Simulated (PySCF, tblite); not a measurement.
**C₃H₅F₃SeSi: geometry, infrared bands and NMR shifts**

Aim: predict the infrared bands and NMR shifts of C₃H₅F₃SeSi (`C=C[Se]C[Si](F)(F)F`).

Computed with tblite 0.8.0 and PySCF 2.14.0, with density-fitted response routines of our own, on a single molecule in the gas phase. Atoms count from 0, in the outputs and in this text.

### 1 The starting structure

13 atoms, charge 0, multiplicity 1; geometry from: force field or distance geometry start.

Bonds of the start (Å): C0–C1 1.33, C1–Se2 1.92, Se2–C3 1.97, C3–Si4 1.87, Si4–F5 1.66, Si4–F6 1.69, Si4–F7 1.66, C0–H8 1.08, C0–H9 1.09, C1–H10 1.08, C3–H11 1.13, C3–H12 1.09.

### 2 Optimising the geometry with GFN2-xTB

The job: settings as JSON, then the geometry in Å.

```
{"job": {"kind": "relax", "xc": "GFN2-xTB", "basis": "xTB"}, "charge": 0, "multiplicity": 1}
C      1.961000     1.077000     0.137000
C      1.788800    -0.065000    -0.522000
Se     0.820700    -1.558300     0.205400
C     -1.061300    -1.349000    -0.338900
Si    -1.626400     0.247200     0.445400
F     -0.867800     0.358400     1.922700
F     -1.228100     1.604900    -0.487800
F     -3.266200     0.199200     0.690000
H      1.552900     1.279000     1.118500
H      2.528700     1.867100    -0.355300
H      2.245500    -0.158900    -1.497600
H     -1.702900    -2.177900     0.086600
H     -1.149300    -1.323300    -1.421700
```

The run is started by

```console
> OMP_NUM_THREADS=1 python probes_run.py task.json out
```

This one command runs all jobs of the session in turn.

Output:

```text
step      E/eV     max force
  0    -766.74030    2.562
  1    -767.00257    1.775
  2    -767.12865    1.955
  3    -767.19153    0.508
  4    -767.21354    0.461
  5    -767.26580    0.762
  6    -767.28754    0.675
  7    -767.30679    0.290
  8    -767.31459    0.268
  9    -767.32231    0.293
 10    -767.32776    0.233
 11    -767.33277    0.210
 12    -767.33700    0.235
 13    -767.34111    0.295
 14    -767.34531    0.241
 15    -767.34926    0.208
 16    -767.35285    0.265
 17    -767.35672    0.231
 18    -767.36038    0.217
 19    -767.36291    0.126
 20    -767.36447    0.131
 21    -767.36574    0.146
 22    -767.36711    0.123
 23    -767.36818    0.085
 24    -767.36871    0.048
 25    -767.36901    0.049
 26    -767.36935    0.055
 27    -767.36978    0.060
 28    -767.37019    0.063
 29    -767.37052    0.052
 30    -767.37082    0.051
 31    -767.37114    0.058
 32    -767.37140    0.035
 33    -767.37155    0.026
 34    -767.37163    0.027
 35    -767.37172    0.030
 36    -767.37184    0.033
 37    -767.37198    0.035
 38    -767.37210    0.033
 39    -767.37219    0.024
 40    -767.37228    0.027
 41    -767.37239    0.033
 42    -767.37254    0.051
 43    -767.37273    0.060
 44    -767.37296    0.051
 45    -767.37317    0.037
 46    -767.37332    0.028
 47    -767.37344    0.029
 48    -767.37359    0.039
 49    -767.37379    0.046
 50    -767.37398    0.034
 51    -767.37410    0.028
 52    -767.37420    0.025
 53    -767.37433    0.037
 54    -767.37450    0.041
 55    -767.37467    0.029
 56    -767.37480    0.031
 57    -767.37491    0.031
 58    -767.37507    0.053
 59    -767.37532    0.064
 60    -767.37560    0.050
 61    -767.37585    0.038
 62    -767.37609    0.037
 63    -767.37641    0.059
 64    -767.37698    0.081
 65    -767.37779    0.077
 66    -767.37838    0.058
 67    -767.37730    0.202
 68    -767.37904    0.056
 69    -767.37939    0.052
 70    -767.38155    0.103
 71    -767.38366    0.155
 72    -767.38605    0.203
 73    -767.38703    0.136
 74    -767.39020    0.180
 75    -767.39246    0.128
 76    -767.39576    0.154
 77    -767.40153    0.174
 78    -767.39239    0.791
 79    -767.40829    0.186
 80    -767.41153    0.226
 81    -767.41385    0.458
 82    -767.41964    0.141
 83    -767.42176    0.161
 84    -767.42527    0.197
 85    -767.42685    0.128
 86    -767.42905    0.106
 87    -767.43086    0.138
 88    -767.43244    0.168
 89    -767.43406    0.180
 90    -767.43598    0.151
 91    -767.43755    0.218
 92    -767.43897    0.163
 93    -767.44101    0.201
 94    -767.44336    0.167
 95    -767.44675    0.135
 96    -767.44892    0.118
 97    -767.44959    0.185
 98    -767.45084    0.098
 99    -767.45130    0.061
100    -767.45183    0.057
101    -767.45245    0.062
102    -767.45322    0.071
103    -767.45446    0.082
104    -767.45574    0.129
105    -767.45549    0.257
106    -767.45712    0.176
107    -767.45790    0.144
108    -767.46058    0.160
109    -767.46262    0.116
110    -767.46451    0.251
111    -767.46603    0.234
112    -767.46733    0.109
113    -767.46836    0.251
114    -767.47006    0.068
115    -767.47094    0.046
116    -767.47181    0.083
117    -767.47219    0.051
118    -767.47268    0.057
119    -767.47339    0.065
120    -767.47377    0.060
121    -767.47404    0.031
122    -767.47418    0.053
123    -767.47430    0.029
124    -767.47438    0.019
125    -767.47443    0.019
126    -767.47446    0.017
127    -767.47449    0.016
128    -767.47452    0.018
129    -767.47455    0.020
130    -767.47459    0.023
131    -767.47464    0.025
132    -767.47469    0.026
133    -767.47474    0.034
134    -767.47479    0.040
135    -767.47487    0.040
136    -767.47497    0.028
137    -767.47508    0.022
138    -767.47520    0.030
139    -767.47537    0.037
140    -767.47557    0.039
141    -767.47576    0.027
142    -767.47589    0.026
143    -767.47596    0.038
144    -767.47604    0.032
145    -767.47610    0.018
146    -767.47615    0.007
```

The steps of the relaxation: (not every step is listed)

```tsv
step	energy from step 0 (eV)	largest force (eV/Å)
0	0.0000	2.5615
1	-0.2623	1.7750
2	-0.3883	1.9553
3	-0.4512	0.5080
4	-0.4732	0.4608
5	-0.5255	0.7616
6	-0.5472	0.6753
7	-0.5665	0.2899
8	-0.5743	0.2683
21	-0.6254	0.1458
34	-0.6313	0.0266
47	-0.6331	0.0292
60	-0.6353	0.0501
73	-0.6467	0.1357
86	-0.6887	0.1065
99	-0.7110	0.0607
112	-0.7270	0.1091
125	-0.7341	0.0192
138	-0.7349	0.0298
141	-0.7355	0.0274
142	-0.7356	0.0263
143	-0.7357	0.0375
144	-0.7357	0.0316
145	-0.7358	0.0182
146	-0.7358	0.0073
```

Close pairs (by a distance rule), those that changed most:

```tsv
bond	before (Å)	after (Å)	change (Å)
Si4–F6	1.695	1.586	-0.109
Si4–F5	1.664	1.580	-0.084
Si4–F7	1.659	1.587	-0.071
C3–H11	1.131	1.090	-0.041
C1–Se2	1.923	1.900	-0.023
Se2–C3	1.970	1.984	+0.014
C0–H9	1.090	1.077	-0.014
C3–Si4	1.866	1.878	+0.012
```

The end geometry stands in the next job.

### 3 Harmonic vibrations with GFN2-xTB

The job: settings as JSON, then the geometry in Å.

```
{"job": {"kind": "ir", "xc": "GFN2-xTB", "basis": "xTB"}, "charge": 0, "multiplicity": 1}
C      2.690312     0.825176     0.021454
C      1.511372     0.285768    -0.238462
Se     0.859265    -1.283982     0.609952
C     -0.956146    -1.297029    -0.190549
Si    -2.001905     0.187154     0.289036
F     -1.898301     0.605369     1.809634
F     -1.640463     1.501546    -0.521036
F     -3.550486    -0.035582     0.021255
H      3.361148     0.405631     0.753108
H      3.023830     1.709662    -0.493764
H      0.833844     0.700942    -0.970753
H     -1.407815    -2.224047     0.163017
H     -0.829043    -1.380122    -1.270622
```

Output:

```text
mode    cm-1     km/mol
  1       9.3      0.13
  2      36.3      0.46
  3      79.9      3.44
  4     102.0      2.53
  5     123.6      0.28
  6     160.1      4.21
  7     179.7      3.30
  8     232.2     24.77
  9     237.7     35.21
 10     296.2     91.67
 11     330.8      7.41
 12     527.1      2.83
 13     544.2     38.89
 14     566.5      1.05
 15     690.2     27.59
 16     718.6      4.99
 17     856.1     12.00
 18     890.1    297.27
 19     924.5    229.22
 20     941.6    228.73
 21     977.5     39.81
 22     988.8      0.24
 23    1028.4     35.60
 24    1135.2     35.82
 25    1220.5     48.19
 26    1378.6      5.73
 27    1402.8     16.50
 28    1634.5     73.02
 29    2966.3      4.05
 30    2987.1      4.14
 31    3051.5     11.04
 32    3095.4      3.99
 33    3124.5     22.52
```

The strongest bands and the atoms that carry them (share of the mass-weighted mode):

```tsv
cm⁻¹	km/mol	atoms
296	91.7	Si4 26 %, F7 18 %, F6 14 %, F5 13 %
544	38.9	C3 72 %, Se2 10 %
890	297.3	Si4 43 %, F7 23 %, C3 12 %
924	229.2	Si4 45 %, F6 33 %, F7 17 %
942	228.7	Si4 45 %, F5 42 %
978	39.8	H8 45 %, H10 44 %
1220	48.2	H10 72 %, C1 10 %
1634	73.0	C0 48 %, C1 43 %
```

### 4 NMR shieldings: PBE0/pcSseg-1

The job, as its differences from that of step 3:

```diff
@@ -1,2 +1,2 @@
-{"job": {"kind": "ir", "xc": "GFN2-xTB", "basis": "xTB"}, "charge": 0, "multiplicity": 1}
+{"job": {"kind": "nmr", "xc": "PBE0", "basis": "pcSseg-1"}, "charge": 0, "multiplicity": 1}
 C      2.690312     0.825176     0.021454
```

Method: GIAO PBE0/pcSseg-1 NMR shielding, non-relativistic, gas phase.

Output:

```text
coarse grid: 57544 points
cycle   1  E = -3106.8004609019  dE = -1.650e-01  |g| = 1.100e+00  |ddm| = 3.584e+00
cycle   2  E = -3106.6826482241  dE =  1.178e-01  |g| = 1.336e+00  |ddm| = 1.322e+00
cycle   3  E = -3106.9342858885  dE = -2.516e-01  |g| = 1.693e-01  |ddm| = 8.722e-01
cycle   4  E = -3106.9382556229  dE = -3.970e-03  |g| = 6.182e-02  |ddm| = 1.428e-01
cycle   5  E = -3106.9390310378  dE = -7.754e-04  |g| = 1.783e-02  |ddm| = 5.644e-02
cycle   6  E = -3106.9391089890  dE = -7.795e-05  |g| = 3.440e-03  |ddm| = 1.631e-02
cycle   7  E = -3106.9391112652  dE = -2.276e-06  |g| = 1.630e-03  |ddm| = 3.846e-03
final grid: 120296 points
cycle   8  E = -3106.9390788402  dE =  1.052e-06  |g| = 2.633e-03  |ddm| = 3.856e-03
cycle   9  E = -3106.9390758049  dE =  3.035e-06  |g| = 4.343e-03  |ddm| = 5.732e-03
cycle  10  E = -3106.9390806644  dE = -4.860e-06  |g| = 2.455e-04  |ddm| = 3.471e-03
cycle  11  E = -3106.9390806801  dE = -1.564e-08  |g| = 4.433e-05  |ddm| = 2.319e-04
cycle  12  E = -3106.9390806804  dE = -3.242e-10  |g| = 7.399e-06  |ddm| = 3.190e-05
converged SCF energy = -3106.9390806804

GIAO shielding tensors (ppm)
atom      isotropic    diamagn.    paramagn.     s11        s22        s33       span
  0 C       64.281     252.268    -187.988    -52.142     79.640    165.345    217.487
  1 C       41.608     258.852    -217.244    -62.229     54.839    132.214    194.443
  2 Se    1509.977    2998.362   -1488.385   1123.207   1417.050   1989.673    866.466
  3 C      176.721     256.371     -79.650    159.297    180.899    189.967     30.670
  4 Si     407.837     876.048    -468.211    382.735    388.313    452.465     69.731
  5 F      322.183     468.814    -146.631    268.183    304.930    393.436    125.253
  6 F      318.657     470.509    -151.852    275.236    283.446    397.289    122.054
  7 F      312.557     466.158    -153.601    260.814    283.110    393.745    132.931
  8 H       26.155      30.447      -4.292     22.327     24.303     31.836      9.509
  9 H       25.769      29.422      -3.653     21.529     24.630     31.149      9.621
 10 H       25.231      33.817      -8.586     21.297     24.377     30.019      8.722
 11 H       30.298      29.306       0.992     23.698     28.240     38.956     15.258
 12 H       29.340      31.176      -1.836     22.686     28.145     37.190     14.505
```

It took 72 s on 1 thread of Arm Neoverse N1, shared host; peak memory 0.99 GiB.

Shifts follow as δ = σ(reference) − σ, with reference shieldings (ppm) from runs at the same level and on the same kind of geometry: ¹H TMS 31.72, ¹³C TMS 186.9, ²⁹Si TMS 349.2, ¹⁹F CFCl3 170.9, ⁷⁷Se Me2Se 1758. The references are single molecules in the gas phase, so shifts against H2O, NH3, PH3, H3PO4 or CFCl3 are not on the usual liquid scales and can be off by tens of ppm. Atoms listed in one row are averaged.

```tsv
atoms	environment	σ (ppm)	δ (ppm)
C1	alkene CH	41.6	145.3
C0	terminal =CH2 carbon	64.3	122.6
C3	sp3 CH2 bonded to Se and Si	176.7	10.2
H10	hydrogen on an alkene CH	25.23	6.49
H9	hydrogen on a terminal =CH2 carbon	25.77	5.95
H8	hydrogen on a terminal =CH2 carbon	26.16	5.56
H11, H12	hydrogen on an sp3 CH2 bonded to Se and Si	29.82	1.90
Se2	selenium bonded to 2 C	1510	248
Si4	silicon bonded to C, 3 F	407.8	-58.7
F5, F6, F7	fluorine bonded to Si	317.8	-146.9
```

The run also stored atomic charges by several schemes (e):

```tsv
atoms	Mulliken	IAO	Hirshfeld	ESP fit
C0	-0.13	-0.33	-0.11	-0.50
C1	-0.30	-0.28	-0.08	-0.16
Se2	0.01	0.24	0.09	0.05
C3	-0.65	-0.72	-0.18	-0.92
Si4	1.47	1.79	0.58	1.27
F5, F6, F7	-0.40	-0.52	-0.19	-0.35
```

Mayer bond orders: C0–C1 1.93, C1–Se2 1.03, Se2–C3 1.01, C3–Si4 0.89, Si4–F5 1.00, Si4–F6 0.96, Si4–F7 0.98.

Orbitals, density, ELF and potential are computed afterwards from the orbital file.

Frontier orbitals at PBE0/pcSseg-1, with the share of their density that lies nearest to each atom:

```tsv
orbital	energy (eV)	lies on
HOMO	-6.47	Se2 62 %; C0 18 %; C1 7 %
LUMO	-0.65	Se2 44 %; C3 18 %
```

ELF in a plane through or near 6 of the atoms.

Ten even steps from '0' (0.00) to '9' (1.00):
```
0000000000000000000000000000
0000000000000000000000000000
0000000000000000000000000000
0000000000000001220000000000
0000000000000014542000000000
0000012100000035653002210000
0000278521100025663136630000
0000599844320003511168851000
0000278468653001056276861000
0000146748354003514058851000
0000157276266225996324520000
0000157665786457588300100000
0000012112552278258720000000
0000000001662266799970000000
0000000003787752599980000000
0000000004899851189950000000
0000000003788730025400000000
0000000000245310000000000000
0000000000000000000000000000
0000000000000000000000000000
```
The map spans 12.1 Å across and 8.9 Å up, centred on the molecule. Atoms in the plane (x, y in Å): C0 (-2.8, 0.2), C1 (-1.5, -0.1), C3 (1.2, -1.0), Si4 (1.9, 0.7), F7 (3.5, 0.8), H11 (1.9, -1.8).

On the surface of density 0.002 e/bohr³ the electrostatic potential runs from -0.87 V near F5 to 1.82 V near H12.

### 5 Summary of results

| quantity | value |
| --- | --- |
| strongest single infrared mode (GFN2-xTB) | 890 cm⁻¹, 297 km/mol |
| zero-point energy (GFN2-xTB) | 47.8 kcal/mol |
| ¹³C shifts against TMS (PBE0/pcSseg-1) | 145.3, 122.6, 10.2 ppm |
| ¹H shifts against TMS (PBE0/pcSseg-1, means over atoms taken as alike) | 6.49, 5.95, 5.56, 1.90 ppm |
| ⁷⁷Se shifts against Me2Se (PBE0/pcSseg-1) | 248 ppm |
| ²⁹Si shifts against TMS (PBE0/pcSseg-1) | -58.7 ppm |
| ¹⁹F shifts against CFCl3 (PBE0/pcSseg-1, means over atoms taken as alike) | -146.9 ppm |
| surface potential, least and greatest | -0.87 V and 1.82 V |

What this shows: Relaxing lowered the energy by 0.736 eV in 146 steps; the close pair that moved most is Si4–F6, from 1.695 to 1.586 Å. No mode is imaginary among the 33: a minimum at this level. The strongest single mode, at 890 cm⁻¹, is carried by Si4, F7, C3. GFN2-xTB is a fitted tight-binding method: band positions and strengths are rough. Its intensities can rank the bands wrongly. C1 (alkene CH) lies farthest downfield among carbon, at 145.3 ppm; the olefinic region. The most deshielded hydrogen is H10 (hydrogen on an alkene CH), at 6.49 ppm: attached to an sp2 carbon and in the plane of the double bond. At PBE0/pcSseg-1: Shielding is most anisotropic at Se2 (span 866 ppm, paramagnetic term -1488 ppm). By nearest atom (PBE0/pcSseg-1), the HOMO sits on Se2 62 %; C0 18 % and the LUMO on Se2 44 %; C3 18 %. Spin-orbit coupling is left out, which matters for shieldings and couplings at and beside the heavy atoms.
